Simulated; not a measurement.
**ZrNbP2: what a guessed cell relaxes into**

The task: take a trial cell of ZrNbP2 to zero force and stress.

Computed with an electronic-structure code (DFT PBE, scalar-relativistic, plane waves, PAW, unless a step's input says otherwise).

### 1 The starting structure

The structure is hexagonal, space group P6/mmm (No. 191). Conventional cell: a = 4.782 Å, b = 4.782 Å, c = 4.473 Å, α = 90.00°, β = 90.00°, γ = 120.00°. Zr (site symmetry 6/mmm) has 2 Nb at 2.24 Å as nearest neighbours. Nb (site symmetry 6/mmm) is surrounded by 2 Zr at 2.24 Å and 6 P at 2.76 Å. P (site symmetry -6m2) is surrounded by 3 P at 2.76 Å and 3 Nb at 2.76 Å.

Coordinates:

```
CELL_PARAMETERS angstrom
4.78197 0.00000 0.00000
-2.39098 4.14131 0.00000
0.00000 0.00000 4.47305
ATOMIC_POSITIONS crystal
Zr 0.00000 0.00000 0.00000
Nb 0.00000 0.00000 0.50000
P 0.33333 0.66667 0.50000
P 0.66667 0.33333 0.50000
```

A structure generator made this guess: random cell by space group and Wyckoff sites (P6/mmm, No. 191). Its size is a rough estimate.

### 2 Probe: one point on a coarse mesh

File input.yaml:

```yaml
crystal:
  lattice:
    - [4.78196946, 0.0, 0.0]
    - [-2.39098473, 4.14130703, 0.0]
    - [0.0, 0.0, 4.47305458]
  atoms:
    - { symbol: Zr, position: [0.0, 0.0, 0.0] }
    - { symbol: Nb, position: [0.0, 0.0, 0.5] }
    - { symbol: P, position: [0.33333333, 0.66666667, 0.5] }
    - { symbol: P, position: [0.66666667, 0.33333333, 0.5] }
basis:
  ecutwfc: 420
kpoints:
  mp_grid: { grid: [6, 6, 4] }
hamiltonian:
  xc: pbe
scf:
  occupations: { method: gaussian, width: 0.1 }
  lower_state_search: "off"
output:
  forces: true
  stress: true
  eigenvalues: true
```

Run with:

```console
$ dft run input.yaml --threads 1 --pin off --max-ram 2048MiB --backend cpu --events-out ev --progress --plain --runs-dir out
```

Log, cut to the lines that bear on the results:

```text
Warning: RAYON_NUM_THREADS=1 ignored (pool sized by the plan → 1); use --threads N
[...]
Pseudopotentials: kind: paw
Pseudopotential: Zr, paw, valence charge 12, recommended cutoff 420 eV (normal), Zr.paw
Pseudopotential: Nb, paw, valence charge 13, recommended cutoff 420 eV (normal), Nb.paw
Pseudopotential: P, paw, valence charge 5, recommended cutoff 420 eV (normal), P.paw
Functional definition: PBE
[...]
Crystal: 4 atoms, lattice volume = 88.583 Å³
Basis set: ecut = 420 eV, 1701 PW (Γ), exchange–correlation on 64×64×60 points (8 copies of the dense FFT grid, shifted against one another)
Bands: 22, of which v1, the nominal top of the filled ones, is band 18 counted from 1 (17 counted from 0)
Symmetry: 24 space group operations
Space group: P6/mmm (ITA 191), of the structure as read, at distance tolerance 4.5e-5 Å
k-points: 21 of 144
[...]
SCF iter   1: F=—  HF=-10244.062561 eV  |F-HF|=—  |Δ(HF+E_count)|=         —  Δρ=1.02e-2  dr2=2.15e-1  ethr=1.77e-3  ⟨swp⟩=6.6  Hψ=2256  notcnv=0
[...]
SCF iter   7: F=-10244.016623 eV  HF=-10244.016623 eV  |F-HF|=1.18e-8  |Δ(HF+E_count)|=   7.16e-7  Δρ=4.66e-6  dr2=2.27e-8  ethr=2.86e-10  ⟨swp⟩=8.2  Hψ=2240  notcnv=0
[...]
SCF converged after 7 iterations
Free energy (F): -10244.016623 eV
[...]
E sigma→0 (E₀):  -10244.006599 eV
Entropy (-TS):   -0.020049 eV (-5.012 meV/atom)
Fermi energy:    9.933551 eV
[...]
--- Forces (eV/Å), atoms counted from 1 ---
  atom   1  Zr    -0.00000000     0.00000000     0.00000000
  atom   2  Nb     0.00000000    -0.00000000     0.00000000
  atom   3  P      0.00000000     0.00000000     0.00000000
  atom   4  P      0.00000000    -0.00000000    -0.00000000
[...]
--- Stress (GPa, compression-positive) ---
      -10.294705       0.000000       0.000000
        0.000000     -10.294705       0.000000
        0.000000       0.000000      34.521995
  P = ⅓ Tr σ = 4.6442 GPa (46.442 kbar)
--- Band table (eV; the first three rows and the last of 21) ---
  k-point 0: bands = ["-44.1432", "-38.9739", "-22.3228", "-20.2406", "-20.2406", "-17.0878", "-17.0878", "-15.1832", "-1.9511", "2.8995", "5.2336", "5.2336", "7.1372", "7.1372", "7.3227", "7.4993", "9.8947", "9.9852", "9.9852", "11.2733", "11.7049", "11.7049"]
[...]
```

It took 0.81 s on 1 thread of AMD EPYC 9R45 (Zen 5), shared host; peak memory 0.43 GiB.

The probe gives pressure 4.6 GPa, largest force 0.00 eV/Å, gap on this mesh none (metal). A guess like this is first relaxed loosely on the coarse mesh.

### 3 Rough relaxation on the coarse mesh

input.yaml: that of step 2 with these lines changed.

```diff
@@ -23 +23,6 @@
   eigenvalues: true
+relax:
+  adjacent_minimum: "off"
+  f_tol: 0.04
+  max_steps: 70
+  cell: { stress_tol: 0.4 }
```

Run with:

```console
$ dft run input.yaml --threads 1 --pin off --max-ram 2048MiB --backend cpu --events-out ev --progress --plain --runs-dir out
```

Log:

```text
Warning: RAYON_NUM_THREADS=1 ignored (pool sized by the plan → 1); use --threads N
Engine: dft, x86_64-unknown-linux-gnu
[... 5 set-up lines as earlier in the session ...]
  parameter kappa = 0.804
  parameter beta = 0.06672455060314922
  exchange = pbe_x(kappa = kappa, mu = beta*pi^2/3)
  correlation = pbe_c(beta = beta)
Crystal: 4 atoms, lattice volume = 88.583 Å³
Basis set: ecut = 420 eV, 1701 PW (Γ), exchange–correlation on 64×64×60 points (8 copies of the dense FFT grid, shifted against one another)
Bands: 22, of which v1, the nominal top of the filled ones, is band 18 counted from 1 (17 counted from 0)
[... 2 set-up lines as earlier in the session ...]
k-points: 21 of 144
Non-local potential: Zr, projectors of the file, l = 0: 3, l = 1: 2, l = 2: 2, l = 3: 2
Non-local potential: Nb, projectors of the file, l = 0: 3, l = 1: 2, l = 2: 2, l = 3: 1
Non-local potential: P, projectors of the file, l = 0: 2, l = 1: 2, l = 2: 2
PAW form: soft (Blöchl's): semilocal exchange-correlation on the pseudo side does not see the compensation charge
PAW one-centre angular grid: Zr, 590 points (default); XC on 64 Gauss nodes
PAW one-centre angular grid: Nb, 590 points (default); XC on 64 Gauss nodes
PAW one-centre angular grid: P, 110 points (default); XC on 64 Gauss nodes
Initial density: superposition of atomic densities (neutral atoms: chi_scale 0, normalization atom), corrected by the library's trained network
Initial wavefunctions: pseudopotential atomic-orbital guess
Functional: x = pbe(κ = 0.804, μ = 0.2195149727645171), c = pbe(β = 0.06672455060314922)
SCF iter   1: F=—  HF=-10244.062561 eV  |F-HF|=—  |Δ(HF+E_count)|=         —  Δρ=1.02e-2  dr2=2.15e-1  ethr=1.77e-3  ⟨swp⟩=6.6  Hψ=2256  notcnv=0
preconditioner: auto → Kerker (q_TF=auto, 2.337 Å⁻¹)  [metal: Δε(μ)=0.004 eV  Ē_g=5.537 eV  σ=0.100 eV  W_gap=0.02  n_scr=20 (ndim 8)  ℏωp=17.2 eV  f_vac=0.000  D(μ)=3.85/eV (n_scr^D=26)]
SCF iter   2: F=—  HF=-10244.031455 eV  |F-HF|=—  |Δ(HF+E_count)|=   3.11e-2  Δρ=5.77e-3  dr2=6.60e-2  ethr=6.13e-4  ⟨swp⟩=1.3  Hψ=637  notcnv=0  defer=1
SCF iter   3: F=—  HF=-10244.016938 eV  |F-HF|=—  |Δ(HF+E_count)|=   1.45e-2  Δρ=1.26e-3  dr2=3.48e-3  ethr=1.89e-4  ⟨swp⟩=2.4  Hψ=724  notcnv=0  defer=1
SCF iter   4: F=—  HF=-10244.016516 eV  |F-HF|=—  |Δ(HF+E_count)|=   4.22e-4  Δρ=4.56e-4  dr2=4.22e-4  ethr=9.93e-6  ⟨swp⟩=2.1  Hψ=600  notcnv=0  defer=1
SCF iter   5: F=—  HF=-10244.016577 eV  |F-HF|=—  |Δ(HF+E_count)|=   6.05e-5  Δρ=1.16e-4  dr2=1.37e-5  ethr=1.21e-6  ⟨swp⟩=2.1  Hψ=643  notcnv=0  defer=1
SCF iter   6: F=—  HF=-10244.016622 eV  |F-HF|=—  |Δ(HF+E_count)|=   4.55e-5  Δρ=2.59e-5  dr2=8.21e-7  ethr=3.92e-8  ⟨swp⟩=2.5  Hψ=741  notcnv=0  defer=8
SCF iter   7: F=-10244.016623 eV  HF=-10244.016623 eV  |F-HF|=1.17e-8  |Δ(HF+E_count)|=   7.16e-7  Δρ=4.67e-6  dr2=2.28e-8  ethr=2.86e-10  ⟨swp⟩=8.3  Hψ=2249  notcnv=0
SCF 1 converged in 7 iterations: F = -10244.016623 eV  dr2 = 2.28e-8
relax step   1: F+E_penalty+E_count = -10244.01662295 eV  Δ(F+E_penalty+E_count) = +0.000e0 eV  max|allowed force component| = 2.220e-16 eV/Å  Δτ_max = 0.0000 Å  P = +4.644 GPa  Ω = 88.583 Å³  (7 SCF iters, dr2 threshold 1.00e-7 eV, accepted)
Crystal: 4 atoms, lattice volume = 89.229 Å³
Basis set: ecut = 420 eV, 1773 PW (Γ), exchange–correlation on 64×64×60 points (8 copies of the dense FFT grid, shifted against one another)
Initial density: handed on by an earlier stage of this run
Initial wavefunctions: those handed on with the density
iter 1 solved again at ethr=7.97e-4 eV; its pass at ethr=3.10e-3 eV (dr2=2.79e-1 eV) is discarded
SCF iter   1: F=—  HF=-10244.938297 eV  |F-HF|=—  |Δ(HF+E_count)|=         —  Δρ=1.12e-2  dr2=2.81e-1  ethr=7.97e-4  ⟨swp⟩=1.2  Hψ=3100  notcnv=0
preconditioner: auto → Kerker (q_TF=auto, 2.334 Å⁻¹)  [metal: Δε(μ)=0.019 eV  Ē_g=5.423 eV  σ=0.100 eV  W_gap=0.11  n_scr=20 (ndim 8)  ℏωp=17.1 eV  f_vac=0.000  D(μ)=5.08/eV (n_scr^D=58)]
SCF iter   2: F=—  HF=-10244.883020 eV  |F-HF|=—  |Δ(HF+E_count)|=   5.53e-2  Δρ=5.25e-3  dr2=3.66e-2  ethr=7.97e-4  ⟨swp⟩=2.3  Hψ=641  notcnv=0
SCF iter   3: F=—  HF=-10244.871763 eV  |F-HF|=—  |Δ(HF+E_count)|=   1.13e-2  Δρ=2.03e-3  dr2=4.84e-3  ethr=1.05e-4  ⟨swp⟩=1.9  Hψ=726  notcnv=0
SCF iter   4: F=—  HF=-10244.870563 eV  |F-HF|=—  |Δ(HF+E_count)|=   1.20e-3  Δρ=8.76e-4  dr2=1.09e-3  ethr=1.38e-5  ⟨swp⟩=2.5  Hψ=771  notcnv=0
SCF iter   5: F=—  HF=-10244.870398 eV  |F-HF|=—  |Δ(HF+E_count)|=   1.65e-4  Δρ=2.09e-4  dr2=6.82e-5  ethr=3.12e-6  ⟨swp⟩=2.0  Hψ=560  notcnv=0
SCF iter   6: F=—  HF=-10244.870414 eV  |F-HF|=—  |Δ(HF+E_count)|=   1.56e-5  Δρ=5.90e-5  dr2=8.30e-6  ethr=1.95e-7  ⟨swp⟩=2.4  Hψ=626  notcnv=0
SCF iter   7: F=—  HF=-10244.870415 eV  |F-HF|=—  |Δ(HF+E_count)|=   1.14e-6  Δρ=2.04e-5  dr2=9.11e-7  ethr=2.37e-8  ⟨swp⟩=2.2  Hψ=628  notcnv=0
SCF iter   8: F=-10244.870415 eV  HF=-10244.870415 eV  |F-HF|=6.96e-9  |Δ(HF+E_count)|=   9.21e-8  Δρ=4.13e-6  dr2=2.06e-8  ethr=1.14e-9  ⟨swp⟩=7.0  Hψ=1962  notcnv=0
SCF 2 converged in 8 iterations: F = -10244.870415 eV  dr2 = 2.06e-8
relax step   2: F+E_penalty+E_count = -10244.87041490 eV  Δ(F+E_penalty+E_count) = -8.538e-1 eV  max|allowed force component| = 8.882e-16 eV/Å  Δτ_max = 0.0000 Å  P = +0.343 GPa  Ω = 89.229 Å³  energy of the carried Pulay correction = -3.328e-4 eV  (8 SCF iters, dr2 threshold 4.00e-7 eV, accepted)
Crystal: 4 atoms, lattice volume = 83.560 Å³
Basis set: ecut = 420 eV, 1631 PW (Γ), exchange–correlation on 64×64×60 points (8 copies of the dense FFT grid, shifted against one another)
iter 1 solved again at ethr=4.06e-4 eV; its pass at ethr=3.10e-3 eV (dr2=1.42e-1 eV) is discarded
SCF iter   1: F=—  HF=-10245.284740 eV  |F-HF|=—  |Δ(HF+E_count)|=         —  Δρ=1.03e-2  dr2=1.44e-1  ethr=4.06e-4  ⟨swp⟩=1.0  Hψ=3189  notcnv=0
preconditioner: auto → Kerker (q_TF=auto, 2.360 Å⁻¹)  [metal: Δε(μ)=0.035 eV  Ē_g=5.551 eV  σ=0.100 eV  W_gap=0.19  n_scr=20 (ndim 8)  ℏωp=17.7 eV  f_vac=0.000  D(μ)=3.75/eV (n_scr^D=28)]
SCF iter   2: F=—  HF=-10245.256165 eV  |F-HF|=—  |Δ(HF+E_count)|=   2.86e-2  Δρ=5.30e-3  dr2=2.54e-2  ethr=4.06e-4  ⟨swp⟩=1.7  Hψ=500  notcnv=0
SCF iter   3: F=—  HF=-10245.247903 eV  |F-HF|=—  |Δ(HF+E_count)|=   8.26e-3  Δρ=1.87e-3  dr2=3.72e-3  ethr=7.26e-5  ⟨swp⟩=2.6  Hψ=802  notcnv=0
SCF iter   4: F=—  HF=-10245.246890 eV  |F-HF|=—  |Δ(HF+E_count)|=   1.01e-3  Δρ=3.32e-4  dr2=1.48e-4  ethr=1.06e-5  ⟨swp⟩=2.3  Hψ=893  notcnv=0
SCF iter   5: F=—  HF=-10245.246860 eV  |F-HF|=—  |Δ(HF+E_count)|=   2.98e-5  Δρ=6.86e-5  dr2=4.77e-6  ethr=4.23e-7  ⟨swp⟩=1.9  Hψ=544  notcnv=0
SCF iter   6: F=—  HF=-10245.246862 eV  |F-HF|=—  |Δ(HF+E_count)|=   1.72e-6  Δρ=1.94e-5  dr2=6.50e-7  ethr=1.14e-9  ⟨swp⟩=7.5  Hψ=2297  notcnv=0
SCF iter   7: F=-10245.246862 eV  HF=-10245.246862 eV  |F-HF|=8.94e-9  |Δ(HF+E_count)|=   1.36e-7  Δρ=6.12e-6  dr2=4.76e-8  ethr=1.14e-9  ⟨swp⟩=4.3  Hψ=1528  notcnv=0
SCF 3 converged in 7 iterations: F = -10245.246862 eV  dr2 = 4.76e-8
relax step   3: F+E_penalty+E_count = -10245.24686200 eV  Δ(F+E_penalty+E_count) = -3.764e-1 eV  max|allowed force component| = 1.036e-15 eV/Å  Δτ_max = 0.0000 Å  P = +5.458 GPa  Ω = 83.560 Å³  energy of the carried Pulay correction = +3.715e-4 eV  (7 SCF iters, dr2 threshold 4.00e-7 eV, accepted)
Crystal: 4 atoms, lattice volume = 86.341 Å³
Basis set: ecut = 420 eV, 1691 PW (Γ), exchange–correlation on 64×64×60 points (8 copies of the dense FFT grid, shifted against one another)
iter 1 solved again at ethr=1.49e-4 eV; its pass at ethr=3.10e-3 eV (dr2=5.20e-2 eV) is discarded
SCF iter   1: F=—  HF=-10245.334793 eV  |F-HF|=—  |Δ(HF+E_count)|=         —  Δρ=4.72e-3  dr2=5.12e-2  ethr=1.49e-4  ⟨swp⟩=1.4  Hψ=2820  notcnv=0
preconditioner: auto → Kerker (q_TF=auto, 2.347 Å⁻¹)  [metal: Δε(μ)=0.020 eV  Ē_g=5.343 eV  σ=0.100 eV  W_gap=0.11  n_scr=20 (ndim 8)  ℏωp=17.4 eV  f_vac=0.000  D(μ)=5.11/eV (n_scr^D=58)]
SCF iter   2: F=—  HF=-10245.326305 eV  |F-HF|=—  |Δ(HF+E_count)|=   8.49e-3  Δρ=2.45e-3  dr2=1.35e-2  ethr=1.46e-4  ⟨swp⟩=1.6  Hψ=488  notcnv=0
SCF iter   3: F=—  HF=-10245.322725 eV  |F-HF|=—  |Δ(HF+E_count)|=   3.58e-3  Δρ=7.12e-4  dr2=1.08e-3  ethr=3.86e-5  ⟨swp⟩=2.2  Hψ=571  notcnv=0
SCF iter   4: F=—  HF=-10245.322452 eV  |F-HF|=—  |Δ(HF+E_count)|=   2.73e-4  Δρ=2.08e-4  dr2=9.76e-5  ethr=3.09e-6  ⟨swp⟩=2.2  Hψ=615  notcnv=0
SCF iter   5: F=—  HF=-10245.322395 eV  |F-HF|=—  |Δ(HF+E_count)|=   5.70e-5  Δρ=5.92e-5  dr2=5.02e-6  ethr=2.79e-7  ⟨swp⟩=2.2  Hψ=625  notcnv=0
SCF iter   6: F=-10245.322396 eV  HF=-10245.322396 eV  |F-HF|=5.50e-8  |Δ(HF+E_count)|=   1.11e-6  Δρ=1.12e-5  dr2=1.24e-7  ethr=1.14e-9  ⟨swp⟩=4.6  Hψ=2248  notcnv=0
SCF 4 converged in 6 iterations: F = -10245.322396 eV  dr2 = 1.24e-7
relax step   4: F+E_penalty+E_count = -10245.32239641 eV  Δ(F+E_penalty+E_count) = -7.553e-2 eV  max|allowed force component| = 3.238e-16 eV/Å  Δτ_max = 0.0000 Å  P = +1.851 GPa  Ω = 86.341 Å³  energy of the carried Pulay correction = -1.900e-4 eV  (6 SCF iters, dr2 threshold 4.00e-7 eV, accepted)
Crystal: 4 atoms, lattice volume = 88.120 Å³
Basis set: ecut = 420 eV, 1727 PW (Γ), exchange–correlation on 64×64×60 points (8 copies of the dense FFT grid, shifted against one another)
iter 1 solved again at ethr=2.85e-5 eV; its pass at ethr=3.10e-3 eV (dr2=9.97e-3 eV) is discarded
SCF iter   1: F=—  HF=-10245.333703 eV  |F-HF|=—  |Δ(HF+E_count)|=         —  Δρ=1.99e-3  dr2=1.00e-2  ethr=2.85e-5  ⟨swp⟩=2.0  Hψ=2714  notcnv=0
preconditioner: auto → Kerker (q_TF=auto, 2.339 Å⁻¹)  [metal: Δε(μ)=0.019 eV  Ē_g=5.246 eV  σ=0.100 eV  W_gap=0.11  n_scr=20 (ndim 8)  ℏωp=17.2 eV  f_vac=0.000  D(μ)=5.22/eV (n_scr^D=58)]
SCF iter   2: F=—  HF=-10245.332177 eV  |F-HF|=—  |Δ(HF+E_count)|=   1.53e-3  Δρ=9.58e-4  dr2=2.31e-3  ethr=2.85e-5  ⟨swp⟩=1.6  Hψ=503  notcnv=0
SCF iter   3: F=—  HF=-10245.331629 eV  |F-HF|=—  |Δ(HF+E_count)|=   5.49e-4  Δρ=3.38e-4  dr2=2.42e-4  ethr=6.61e-6  ⟨swp⟩=2.0  Hψ=573  notcnv=0
SCF iter   4: F=—  HF=-10245.331500 eV  |F-HF|=—  |Δ(HF+E_count)|=   1.29e-4  Δρ=8.61e-5  dr2=1.86e-5  ethr=6.90e-7  ⟨swp⟩=2.3  Hψ=637  notcnv=0
SCF iter   5: F=—  HF=-10245.331499 eV  |F-HF|=—  |Δ(HF+E_count)|=   9.73e-7  Δρ=2.31e-5  dr2=5.84e-7  ethr=5.30e-8  ⟨swp⟩=2.5  Hψ=687  notcnv=0
SCF iter   6: F=-10245.331499 eV  HF=-10245.331499 eV  |F-HF|=1.15e-8  |Δ(HF+E_count)|=   2.47e-7  Δρ=4.39e-6  dr2=1.94e-8  ethr=1.14e-9  ⟨swp⟩=5.8  Hψ=1911  notcnv=0
SCF 5 converged in 6 iterations: F = -10245.331499 eV  dr2 = 1.94e-8
relax step   5: F+E_penalty+E_count = -10245.33149888 eV  Δ(F+E_penalty+E_count) = -9.102e-3 eV  max|allowed force component| = 3.701e-16 eV/Å  Δτ_max = 0.0000 Å  P = -0.158 GPa  Ω = 88.120 Å³  energy of the carried Pulay correction = -5.119e-4 eV  (6 SCF iters, dr2 threshold 4.00e-7 eV, accepted)
Basis set: ecut = 420 eV, 1727 PW (Γ), exchange–correlation on 64×64×72 points (8 copies of the dense FFT grid, shifted against one another)
Initial wavefunctions: pseudopotential atomic-orbital guess (no wavefunctions were taken with the density)
iter 1 solved again at ethr=5.13e-8 eV; its pass at ethr=3.10e-3 eV (dr2=1.80e-5 eV) is discarded
SCF iter   1: F=—  HF=-10245.334609 eV  |F-HF|=—  |Δ(HF+E_count)|=         —  Δρ=1.90e-4  dr2=3.30e-6  ethr=5.13e-8  ⟨swp⟩=4.0  Hψ=3872  notcnv=0
preconditioner: auto → Kerker (q_TF=auto, 2.339 Å⁻¹)  [metal: Δε(μ)=0.016 eV  Ē_g=5.242 eV  σ=0.100 eV  W_gap=0.09  n_scr=20 (ndim 8)  ℏωp=17.2 eV  f_vac=0.000  D(μ)=5.13/eV (n_scr^D=58)]
SCF iter   2: F=—  HF=-10245.334622 eV  |F-HF|=—  |Δ(HF+E_count)|=   1.36e-5  Δρ=1.01e-4  dr2=9.40e-7  ethr=9.43e-9  ⟨swp⟩=2.0  Hψ=631  notcnv=0
SCF iter   3: F=—  HF=-10245.334632 eV  |F-HF|=—  |Δ(HF+E_count)|=   9.54e-6  Δρ=3.83e-6  dr2=4.71e-9  ethr=2.68e-9  ⟨swp⟩=2.2  Hψ=801  notcnv=0
iter 4 did not close the SCF: its close was put off for the readings that it lacked (scf_convergence_deferred on its scf_iter line)
SCF iter   4: F=-10245.334632 eV  HF=-10245.334632 eV  |F-HF|=3.46e-11  |Δ(HF+E_count)|=   9.69e-9  Δρ=6.96e-7  dr2=5.16e-10  ethr=1.35e-11  ⟨swp⟩=2.0  Hψ=804  notcnv=0
iter 5 did not close the SCF: its close was put off for the readings that it lacked (scf_convergence_deferred on its scf_iter line)
SCF iter   5: F=-10245.334632 eV  HF=-10245.334632 eV  |F-HF|=1.82e-12  |Δ(HF+E_count)|=  1.66e-10  Δρ=2.02e-7  dr2=8.26e-11  ethr=1.48e-12  ⟨swp⟩=2.0  Hψ=603  notcnv=0
SCF iter   6: F=-10245.334632 eV  HF=-10245.334632 eV  |F-HF|=0.00e0  |Δ(HF+E_count)|=  1.82e-11  Δρ=7.01e-8  dr2=8.23e-12  ethr=1.00e-12  ⟨swp⟩=2.3  Hψ=1249  notcnv=0
SCF 6 converged in 6 iterations: F = -10245.334632 eV  dr2 = 8.23e-12
relax step   6: F+E_penalty+E_count = -10245.33463181 eV  Δ(F+E_penalty+E_count) = -3.133e-3 eV  max|allowed force component| = 5.181e-16 eV/Å  Δτ_max = 0.0000 Å  P = -0.118 GPa  Ω = 88.120 Å³  stress off target by 2.20e-1 GPa  SCF on the basis re-selected at this cell (its energy is not comparable with the rows above)  (6 SCF iters)
basis re-selected at this cell: Δ(F+E_penalty+E_count) = -3.133e-3 eV, ΔP = +0.040 GPa vs the last step (what re-selecting the basis moved, of the pressure what is left beyond the Pulay correction that the steps carried, after the strain that the cell walked since its last selection, with what the two solves' SCF thresholds leave and, on support functions, any second-order correction that the steps lacked; it is no measure of the basis error at this ecutwfc). The dense FFT grid was sized anew with the basis: this SCF ran on 32×32×36 points, the steps before it on 32×32×30, so part of this shift can come from that change (see relax.cell in the input reference). This SCF's stress stands 2.20e-1 GPa from its target on what of the cell is left free (relax.cell.stress_tol is 4.00e-1 GPa) and its largest allowed force component is 5.18e-16 eV/Å (relax.f_tol is 4.00e-2 eV/Å): within both
SCF converged after 6 iterations
Free energy (F): -10245.334632 eV
Harris-Foulkes:  -10245.334632 eV  (|F-HF|=0.00e0)
Internal energy: -10245.309001 eV  (E = F + TS)
E sigma→0 (E₀):  -10245.321817 eV
Entropy (-TS):   -0.025631 eV (-6.408 meV/atom)
Fermi energy:    10.334483 eV
--- Per-component energies (eV) ---
  E_band       = -272.282716
  E_kinetic    = 870.092248
  E_local      = -2271.010159  (includes V_loc(G=0)·N_el)
  E_nonlocal   = 270.554424
  E_hartree    = 793.405389
  E_xc         = -459.078614
  E_vxc        = -524.212908  (∫ρ·V_xc dr)
  E_paw        = -7167.223350  (= ΣΔE_a)
  E_vpaw       = -204.517222  (= ΣTr[D̂ρ^β])
  E_aug_tail   = 0.000040  (compensation charges beyond the density's cutoff)
  E_ewald      = -2282.048981
  E_smearing   = -0.025631  (= −TS)
  E_closure    = 0.000000  (closes the sum)
  Σ components = -10245.334632   (vs F -10245.334632, Δ=0.00e0)
--- Forces (eV/Å), atoms counted from 1 ---
  atom   1  Zr    -0.00000000    -0.00000000     0.00000000
  atom   2  Nb    -0.00000000    -0.00000000     0.00000000
  atom   3  P      0.00000000    -0.00000000    -0.00000000
  atom   4  P     -0.00000000     0.00000000     0.00000000
  max |Σ_I F_I| component: 1.11e-16 eV/Å
--- Stress (GPa, compression-positive) ---
       -0.219681      -0.000000       0.000000
       -0.000000      -0.219681      -0.000000
        0.000000      -0.000000       0.085654
  P = ⅓ Tr σ = -0.1179 GPa (-1.179 kbar)
--- Band table (eV; the first three rows and the last of 21) ---
  k-point 0: bands = ["-43.7344", "-39.3958", "-20.7506", "-19.8854", "-19.8854", "-17.4664", "-17.4664", "-16.6873", "-2.4141", "3.7849", "4.9266", "4.9266", "6.7982", "7.4674", "8.3974", "8.3974", "9.0062", "10.7007", "10.7007", "11.2102", "11.2102", "11.7093"]
  k-point 1: bands = ["-43.7298", "-39.4080", "-20.4974", "-19.8785", "-19.8785", "-17.4777", "-17.4777", "-17.0455", "-2.3688", "3.8085", "4.9720", "4.9720", "5.8318", "8.7952", "8.8620", "8.8620", "10.3871", "10.6513", "10.6513", "10.8842", "10.8842", "11.4538"]
  k-point 2: bands = ["-43.7252", "-39.4201", "-20.1848", "-19.8716", "-19.8716", "-17.4890", "-17.4890", "-17.4603", "-2.3230", "3.8326", "5.0193", "5.0193", "5.3019", "9.6408", "9.6408", "10.4183", "10.4183", "10.5971", "10.5971", "11.1055", "11.2255", "11.3597"]
  k-point 20: bands = ["-43.7244", "-39.4193", "-20.1827", "-19.8933", "-19.8933", "-17.5008", "-17.5008", "-17.4577", "-0.0872", "-0.0872", "4.4438", "6.8775", "6.8775", "8.7248", "8.7248", "10.9183", "11.1199", "11.1199", "11.2618", "11.2618", "11.7237", "11.7715"]
--- Relaxed structure (5 steps of the walk, 5 accepted, 1 SCFs on fresh bases) ---
  F+E_penalty+E_count = -10245.33463181 eV   max|allowed force component| = 5.181e-16 eV/Å   (the final SCF, on the basis selected at the relaxed cell)
  cell:  # Å, volume = 88.1199 Å³
    - [4.50528302314409, 0.0, -2.1693041196302803e-33]
    - [-2.252641511572045, 3.901689549281537, 4.816514622091442e-18]
    - [-2.0291672315766104e-33, 5.2023510035498766e-18, 5.013018764349198]
  atoms:
    - { symbol: Zr, position: [1.119892370325656e-34, 1.9377235353664163e-34, 0.0] }
    - { symbol: Nb, position: [0.0, 0.0, 0.49999999999999994] }
    - { symbol: P, position: [0.33333333333333326, 0.6666666666666665, 0.49999999999999994] }
    - { symbol: P, position: [0.6666666666666665, 0.33333333333333326, 0.49999999999999994] }
```

It took 5.3 s on 1 thread of AMD EPYC 9R45 (Zen 5), shared host; peak memory 0.46 GiB.

The steps of the relaxation:

```
step  energy from step 1 (eV/cell)  largest force component (eV/Å)  pressure (GPa)  volume (Å³)
   1                        0.0000                          0.0000            4.64        88.58
   2                       -0.8538                          0.0000            0.34        89.23
   3                       -1.2302                          0.0000            5.46        83.56
   4                       -1.3058                          0.0000            1.85        86.34
   5                       -1.3149                          0.0000           -0.16        88.12
   6                       -1.3180                          0.0000           -0.12        88.12
```

Step 1 is the start. Step 6 repeats the geometry before it on a plane-wave basis chosen anew for that cell, so its energy need not be comparable with the rows above.

|  | before | after | change |
| --- | --- | --- | --- |
| a (Å) | 4.782 | 4.505 | -5.8 % |
| b (Å) | 4.782 | 4.505 | -5.8 % |
| c (Å) | 4.473 | 5.013 | +12.1 % |
| volume (Å³/atom) | 22.15 | 22.03 | -0.5 % |
| shortest distance (Å) | 2.237 | 2.507 | +12.1 % |
| space group (0.01 Å) | P6/mmm | P6/mmm | same |

Forces and stress were held to the start's 24 operations: a distortion of lower symmetry was not tested.

[end of part 1 of 2]
